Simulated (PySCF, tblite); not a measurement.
# CH₁₂Ge₂N₂Si: geometry, infrared bands and NMR shifts

What infrared bands and NMR shifts should CH₁₂Ge₂N₂Si (`[NH2][GeH2][CH2][N]([SiH3])[GeH3]`) show?

The runs use tblite 0.8.0 and PySCF 2.14.0, with density-fitted response routines of our own; the level of theory stands in each step. All values are computed, except where a source is named. Atoms are numbered from 0 throughout.

## Step 1: The starting structure

18 atoms, charge 0, multiplicity 1; geometry from: force field or distance geometry start.

Bonds of the start (Å): N0–Ge1 1.87, Ge1–C2 1.94, C2–N3 1.45, N3–Si4 1.76, N3–Ge5 1.83, N0–H6 1.03, N0–H7 1.05, Ge1–H8 1.58, Ge1–H9 1.53, C2–H10 1.12, C2–H11 1.11, Si4–H12 1.46, Si4–H13 1.48, Si4–H14 1.48, Ge5–H15 1.54, Ge5–H16 1.54, Ge5–H17 1.57.

## Step 2: Relaxing the molecule with GFN2-xTB

What the job is given:

```
{"job": {"kind": "relax", "xc": "GFN2-xTB", "basis": "xTB"}, "charge": 0, "multiplicity": 1}
N      3.344500     0.056900     0.120800
Ge     1.642200    -0.708600     0.114100
C      0.272100     0.479600     0.801700
N     -0.836200     0.363200    -0.120000
Si    -1.520200    -1.256600    -0.254600
Ge    -2.036300     1.738500    -0.107700
H      3.780200     0.074200     1.057700
H      3.999000    -0.440200    -0.540200
H      1.661200    -1.991900     1.038000
H      1.335500    -1.233600    -1.290800
H      0.663500     1.528500     0.803600
H      0.025500     0.152100     1.833900
H     -2.374300    -1.535000     0.893100
H     -2.237100    -1.413200    -1.537500
H     -0.394900    -2.219300    -0.251000
H     -1.421100     3.123900     0.183200
H     -2.728700     1.752900    -1.487600
H     -3.183700     1.535000     0.937300
```

Command:

```
OMP_NUM_THREADS=1 python probes_run.py task.json out
```

This one command runs all jobs of the session in turn.

What it wrote:

```text
step      E/eV     max force
  0    -535.36447    1.719
  1    -535.49742    1.073
  2    -535.58285    0.637
  3    -535.61185    0.429
  4    -535.63552    0.379
  5    -535.65206    0.314
  6    -535.67081    0.420
  7    -535.69068    0.355
  8    -535.71490    0.474
  9    -535.73725    0.424
 10    -535.75234    0.275
 11    -535.76075    0.228
 12    -535.76741    0.203
 13    -535.77462    0.229
 14    -535.78265    0.227
 15    -535.79064    0.206
 16    -535.79710    0.144
 17    -535.80172    0.174
 18    -535.80540    0.148
 19    -535.80866    0.136
 20    -535.81219    0.152
 21    -535.81636    0.145
 22    -535.82078    0.192
 23    -535.82473    0.172
 24    -535.82782    0.121
 25    -535.83029    0.104
 26    -535.83279    0.115
 27    -535.83538    0.119
 28    -535.83767    0.136
 29    -535.83971    0.120
 30    -535.84182    0.131
 31    -535.84408    0.133
 32    -535.84634    0.120
 33    -535.84853    0.118
 34    -535.85090    0.124
 35    -535.85376    0.169
 36    -535.85710    0.164
 37    -535.86015    0.132
 38    -535.86228    0.134
 39    -535.86412    0.115
 40    -535.86607    0.113
 41    -535.86762    0.114
 42    -535.86857    0.150
 43    -535.86954    0.072
 44    -535.87073    0.072
 45    -535.87205    0.087
 46    -535.87350    0.079
 47    -535.87437    0.072
 48    -535.87510    0.078
 49    -535.87616    0.104
 50    -535.87775    0.164
 51    -535.87974    0.180
 52    -535.88159    0.126
 53    -535.88284    0.097
 54    -535.88370    0.056
 55    -535.88451    0.084
 56    -535.88543    0.083
 57    -535.88631    0.058
 58    -535.88697    0.081
 59    -535.88761    0.059
 60    -535.88832    0.067
 61    -535.88895    0.060
 62    -535.88953    0.060
 63    -535.89009    0.073
 64    -535.89075    0.058
 65    -535.89140    0.049
 66    -535.89196    0.051
 67    -535.89241    0.052
 68    -535.89289    0.057
 69    -535.89346    0.055
 70    -535.89406    0.052
 71    -535.89454    0.040
 72    -535.89489    0.044
 73    -535.89521    0.045
 74    -535.89563    0.044
 75    -535.89632    0.061
 76    -535.89733    0.073
 77    -535.89848    0.072
 78    -535.89952    0.069
 79    -535.90014    0.046
 80    -535.90067    0.049
 81    -535.90114    0.047
 82    -535.90201    0.049
 83    -535.90261    0.068
 84    -535.90323    0.060
 85    -535.90360    0.032
 86    -535.90386    0.033
 87    -535.90413    0.039
 88    -535.90456    0.060
 89    -535.90508    0.059
 90    -535.90562    0.066
 91    -535.90614    0.066
 92    -535.90673    0.077
 93    -535.90755    0.090
 94    -535.90881    0.085
 95    -535.90995    0.059
 96    -535.91043    0.052
 97    -535.91068    0.054
 98    -535.91097    0.043
 99    -535.91159    0.046
100    -535.91211    0.055
101    -535.91266    0.057
102    -535.91298    0.038
103    -535.91323    0.030
104    -535.91337    0.039
105    -535.91354    0.033
106    -535.91369    0.029
107    -535.91390    0.030
108    -535.91411    0.041
109    -535.91439    0.059
110    -535.91463    0.047
111    -535.91480    0.024
112    -535.91490    0.023
113    -535.91503    0.032
114    -535.91519    0.039
115    -535.91537    0.032
116    -535.91527    0.071
117    -535.91516    0.067
118    -535.91575    0.044
119    -535.91595    0.027
120    -535.91632    0.034
121    -535.91413    0.170
122    -535.91676    0.033
123    -535.91707    0.034
124    -535.91687    0.156
125    -535.91832    0.033
126    -535.91911    0.043
127    -535.91655    0.212
128    -535.92009    0.045
129    -535.92077    0.051
130    -535.91868    0.213
131    -535.92209    0.055
132    -535.92287    0.062
133    -535.92130    0.217
134    -535.92486    0.066
135    -535.92592    0.072
136    -535.92621    0.182
137    -535.92978    0.075
138    -535.93162    0.073
139    -535.93547    0.158
140    -535.93967    0.106
141    -535.94296    0.093
142    -535.94465    0.156
143    -535.94720    0.077
144    -535.94831    0.072
145    -535.95043    0.084
146    -535.95175    0.107
147    -535.95355    0.085
148    -535.95481    0.147
149    -535.95639    0.096
150    -535.95797    0.075
151    -535.95875    0.069
152    -535.95938    0.055
153    -535.95998    0.042
154    -535.96039    0.034
155    -535.96081    0.044
156    -535.96112    0.043
157    -535.96147    0.035
158    -535.96179    0.062
159    -535.96214    0.056
160    -535.96254    0.056
161    -535.96326    0.055
162    -535.96364    0.065
163    -535.96429    0.067
164    -535.96473    0.059
165    -535.96518    0.043
166    -535.96556    0.038
167    -535.96594    0.039
168    -535.96636    0.045
169    -535.96691    0.057
170    -535.96760    0.071
171    -535.96841    0.084
172    -535.96930    0.080
173    -535.97029    0.088
174    -535.97140    0.094
175    -535.97266    0.080
176    -535.97409    0.072
177    -535.97514    0.068
178    -535.97612    0.078
179    -535.97695    0.072
180    -535.97765    0.073
181    -535.97822    0.074
182    -535.97887    0.064
183    -535.97943    0.071
184    -535.98007    0.050
185    -535.98041    0.042
186    -535.98083    0.036
187    -535.98107    0.058
188    -535.98127    0.047
189    -535.98144    0.026
190    -535.98171    0.042
191    -535.98187    0.041
192    -535.98212    0.036
193    -535.98231    0.034
194    -535.98245    0.024
195    -535.98256    0.027
196    -535.98269    0.033
197    -535.98282    0.020
198    -535.98289    0.015
199    -535.98293    0.020
200    -535.98296    0.020
201    -535.98298    0.015
202    -535.98301    0.016
203    -535.98303    0.017
204    -535.98306    0.012
205    -535.98308    0.012
206    -535.98309    0.009
```

Along the way: (not every step is listed)

```csv
step,energy from step 0 (eV),largest force (eV/Å)
0,0.0000,1.7185
1,-0.1330,1.0735
2,-0.2184,0.6373
3,-0.2474,0.4292
4,-0.2711,0.3791
5,-0.2876,0.3145
6,-0.3063,0.4202
7,-0.3262,0.3553
8,-0.3504,0.4745
27,-0.4709,0.1187
46,-0.5090,0.0786
65,-0.5269,0.0492
84,-0.5388,0.0597
103,-0.5488,0.0302
122,-0.5523,0.0328
141,-0.5785,0.0929
160,-0.5981,0.0556
179,-0.6125,0.0720
198,-0.6184,0.0150
201,-0.6185,0.0153
202,-0.6185,0.0162
203,-0.6186,0.0169
204,-0.6186,0.0117
205,-0.6186,0.0121
206,-0.6186,0.0088
```

Close pairs (by a distance rule), those that changed most:

```csv
bond,before (Å),after (Å),change (Å)
Ge5–H17,1.565,1.500,-0.065
Ge1–H8,1.581,1.526,-0.056
Ge1–C2,1.940,1.990,+0.051
Ge5–H16,1.544,1.494,-0.050
N0–Ge1,1.867,1.821,-0.045
N0–H7,1.055,1.010,-0.044
Ge5–H15,1.544,1.506,-0.037
N3–Si4,1.763,1.730,-0.034
```

The next job starts from the end point, and lists it.

## Step 3: Infrared spectrum with GFN2-xTB

What the job is given:

```
{"job": {"kind": "ir", "xc": "GFN2-xTB", "basis": "xTB"}, "charge": 0, "multiplicity": 1}
N      3.145659     0.270961     0.787826
Ge     1.697193    -0.345245    -0.128393
C      0.123199     0.122987     0.996160
N     -1.181011     0.114199     0.373879
Si    -1.908990    -1.419783     0.043235
Ge    -1.613126     1.578085    -0.627754
H      3.212978    -0.008826     1.756844
H      4.047275     0.121160     0.357522
H      1.777635    -1.832156    -0.460113
H      1.770402     0.376926    -1.451830
H      0.323574     1.124175     1.397587
H      0.112650    -0.564612     1.850586
H     -1.769178    -2.196068     1.279118
H     -3.298592    -1.115504    -0.289823
H     -1.260190    -2.139375    -1.064669
H     -0.990633     1.555001    -1.999353
H     -3.101226     1.598341    -0.755444
H     -1.096378     2.766051     0.128687
```

What it wrote:

```text
mode    cm-1     km/mol
  1      -9.0      1.48
  2      45.4      0.18
  3      86.5      1.73
  4      94.3      0.02
  5     117.6      0.30
  6     134.6      0.04
  7     184.2     24.88
  8     191.7      7.55
  9     275.8      0.42
 10     298.6      3.98
 11     402.4     35.36
 12     474.0     34.11
 13     517.6    139.97
 14     525.0     65.75
 15     553.6     47.16
 16     563.7     48.84
 17     581.8    122.89
 18     599.9     66.21
 19     628.8     31.24
 20     655.4    450.63
 21     671.9     39.34
 22     739.2    132.17
 23     753.0    463.18
 24     786.6    221.09
 25     789.4     14.86
 26     797.0    162.94
 27     805.2    367.71
 28     818.8    169.19
 29     838.5     99.22
 30     846.9    297.95
 31     900.1     74.45
 32    1132.3    128.19
 33    1227.1     67.62
 34    1259.4     14.31
 35    1458.5      0.15
 36    1497.6     28.91
 37    1798.2    391.41
 38    1914.8     41.74
 39    1938.8    552.97
 40    1995.0    423.45
 41    2062.1    412.79
 42    2168.6    359.45
 43    2224.3    258.66
 44    2266.0    352.21
 45    2871.5     61.97
 46    2884.9     54.86
 47    3417.8      0.89
 48    3444.7      2.79
```

The strongest bands and the atoms that carry them (share of the mass-weighted mode):

```csv
cm⁻¹,km/mol,atoms
655,450.6,"H8 36 %, H6 16 %"
753,463.2,"H16 33 %, H17 28 %, H15 14 %"
805,367.7,"H16 28 %, H17 27 %"
1798,391.4,H8 95 %
1939,553.0,H9 82 %
1995,423.4,"H17 62 %, H15 24 %, H16 11 %"
2062,412.8,"H16 78 %, H17 19 %"
2169,359.4,H14 95 %
```

## Step 4: Shielding tensors: PBE0/pcSseg-1

Settings changed since step 3:

```diff
@@ -1,2 +1,2 @@
-{"job": {"kind": "ir", "xc": "GFN2-xTB", "basis": "xTB"}, "charge": 0, "multiplicity": 1}
+{"job": {"kind": "nmr", "xc": "PBE0", "basis": "pcSseg-1"}, "charge": 0, "multiplicity": 1}
 N      3.145659     0.270961     0.787826
```

Method: GIAO PBE0/pcSseg-1 NMR shielding, non-relativistic, gas phase.

What it wrote:

```text
coarse grid: 66328 points
cycle   1  E = -4596.8950663303  dE = -9.802e-01  |g| = 1.286e+00  |ddm| = 3.965e+00
cycle   2  E = -4596.7691991351  dE =  1.259e-01  |g| = 1.440e+00  |ddm| = 1.483e+00
cycle   3  E = -4597.0162023444  dE = -2.470e-01  |g| = 2.415e-01  |ddm| = 1.101e+00
cycle   4  E = -4597.0277044607  dE = -1.150e-02  |g| = 8.704e-02  |ddm| = 2.651e-01
cycle   5  E = -4597.0289434080  dE = -1.239e-03  |g| = 1.775e-02  |ddm| = 8.280e-02
cycle   6  E = -4597.0290082386  dE = -6.483e-05  |g| = 5.129e-03  |ddm| = 1.716e-02
cycle   7  E = -4597.0290128289  dE = -4.590e-06  |g| = 8.830e-04  |ddm| = 4.464e-03
final grid: 135664 points
cycle   8  E = -4597.0289842254  dE = -2.587e-08  |g| = 1.030e-03  |ddm| = 2.622e-03
cycle   9  E = -4597.0289839922  dE =  2.331e-07  |g| = 1.507e-03  |ddm| = 2.331e-03
cycle  10  E = -4597.0289844493  dE = -4.571e-07  |g| = 1.792e-04  |ddm| = 1.365e-03
cycle  11  E = -4597.0289844563  dE = -7.012e-09  |g| = 4.259e-05  |ddm| = 1.959e-04
cycle  12  E = -4597.0289844566  dE = -3.001e-10  |g| = 4.416e-06  |ddm| = 3.277e-05
converged SCF energy = -4597.0289844566

GIAO shielding tensors (ppm)
atom      isotropic    diamagn.    paramagn.     s11        s22        s33       span
  0 N      274.684     315.681     -40.998    236.506    266.247    321.298     84.791
  1 Ge    1445.001    2757.774   -1312.773   1357.592   1419.622   1557.788    200.197
  2 C      141.733     246.851    -105.118    108.921    128.512    187.765     78.844
  3 N      266.665     330.938     -64.273    248.686    263.205    288.103     39.417
  4 Si     393.745     881.335    -487.589    341.172    360.141    479.923    138.751
  5 Ge    1442.338    2756.841   -1314.502   1298.630   1357.789   1670.596    371.966
  6 H       32.509      31.001       1.507     23.549     29.373     44.605     21.055
  7 H       32.222      29.133       3.089     23.094     27.442     46.129     23.035
  8 H       26.401      30.554      -4.153     18.819     22.835     37.549     18.730
  9 H       26.982      30.776      -3.794     20.327     23.474     37.144     16.817
 10 H       28.332      31.742      -3.410     22.301     29.422     33.273     10.972
 11 H       28.158      31.782      -3.623     22.393     28.963     33.119     10.726
 12 H       26.972      30.325      -3.352     23.899     24.513     32.505      8.607
 13 H       27.102      30.311      -3.209     22.744     25.858     32.704      9.960
 14 H       26.878      30.490      -3.612     22.843     25.391     32.399      9.556
 15 H       26.865      29.812      -2.947     19.732     23.203     37.659     17.927
 16 H       27.268      29.674      -2.406     20.090     22.888     38.828     18.738
 17 H       27.291      29.555      -2.264     20.884     23.106     37.883     16.999
```

It took 84 s on 1 thread of Arm Neoverse N1, shared host; peak memory 0.98 GiB.

Shifts follow as δ = σ(reference) − σ, with reference shieldings (ppm) from runs at the same level and on the same kind of geometry: 1H TMS 31.72, 13C TMS 186.9, 29Si TMS 349.2, 15N NH3 267.7, 73Ge GeMe4 1331. The references are single molecules in the gas phase, so shifts against H2O, NH3, PH3, H3PO4 or CFCl3 are not on the usual liquid scales and can be off by tens of ppm. Atoms listed in one row are averaged.

```csv
atoms,environment,σ (ppm),δ (ppm)
C2,sp3 CH2 bonded to Ge and N,141.7,45.2
"H8, H9","hydrogen on a germanium bonded to C, N",26.69,5.03
"H12, H13, H14",hydrogen on a silicon bonded to N,26.98,4.73
"H15, H16, H17",hydrogen on a germanium bonded to N,27.14,4.58
"H10, H11",hydrogen on an sp3 CH2 bonded to Ge and N,28.25,3.47
"H6, H7",hydrogen on a nitrogen bonded to Ge,32.37,-0.65
N3,"nitrogen bonded to C, Ge, Si",266.7,1.1
N0,"nitrogen bonded to Ge, 2 H",274.7,-7.0
Ge5,"germanium bonded to N, 3 H",1442,-111
Ge1,"germanium bonded to C, N, 2 H",1445,-114
Si4,"silicon bonded to N, 3 H",393.7,-44.6
```

The run also stored atomic charges by several schemes (e):

```csv
atoms,Mulliken,IAO,Hirshfeld,ESP fit
N0,-0.67,-0.81,-0.33,-1.04
Ge1,0.54,0.73,0.36,0.64
C2,-0.21,-0.38,-0.10,-0.19
N3,-0.97,-0.72,-0.26,-0.49
Si4,0.64,0.73,0.33,0.49
Ge5,0.44,0.61,0.35,0.35
```

Mayer bond orders: N0–Ge1 0.94, Ge1–C2 0.94, C2–N3 0.91, N3–Si4 0.94, N3–Ge5 0.81.

## Step 5: Summary of results

```
                                                              quantity                              value
                             strongest single infrared mode (GFN2-xTB)              1939 cm⁻¹, 553 km/mol
                                          zero-point energy (GFN2-xTB)                      73.2 kcal/mol
                                13C shifts against TMS (PBE0/pcSseg-1)                           45.2 ppm
1H shifts against TMS (PBE0/pcSseg-1, means over atoms taken as alike)  5.03, 4.73, 4.58, 3.47, -0.65 ppm
                                15N shifts against NH3 (PBE0/pcSseg-1)                      1.1, -7.0 ppm
                             73Ge shifts against GeMe4 (PBE0/pcSseg-1)                     -111, -114 ppm
                               29Si shifts against TMS (PBE0/pcSseg-1)                          -44.6 ppm
```

What this shows: Relaxing lowered the energy by 0.619 eV in 206 steps; the close pair that moved most is Ge5–H17, from 1.565 to 1.500 Å. The lowest mode is slightly imaginary (9i cm⁻¹), a soft motion within the noise of the Hessian, so the minimum is not strictly shown. The strongest single mode, at 1939 cm⁻¹, moves mainly H9. GFN2-xTB is a fitted tight-binding method: band positions and strengths are rough. Its intensities can rank the bands wrongly. At PBE0/pcSseg-1: Shielding is most anisotropic at Ge5 (span 372 ppm, paramagnetic term -1315 ppm). Spin-orbit coupling is left out, which matters for shieldings and couplings at and beside the heavy atoms.
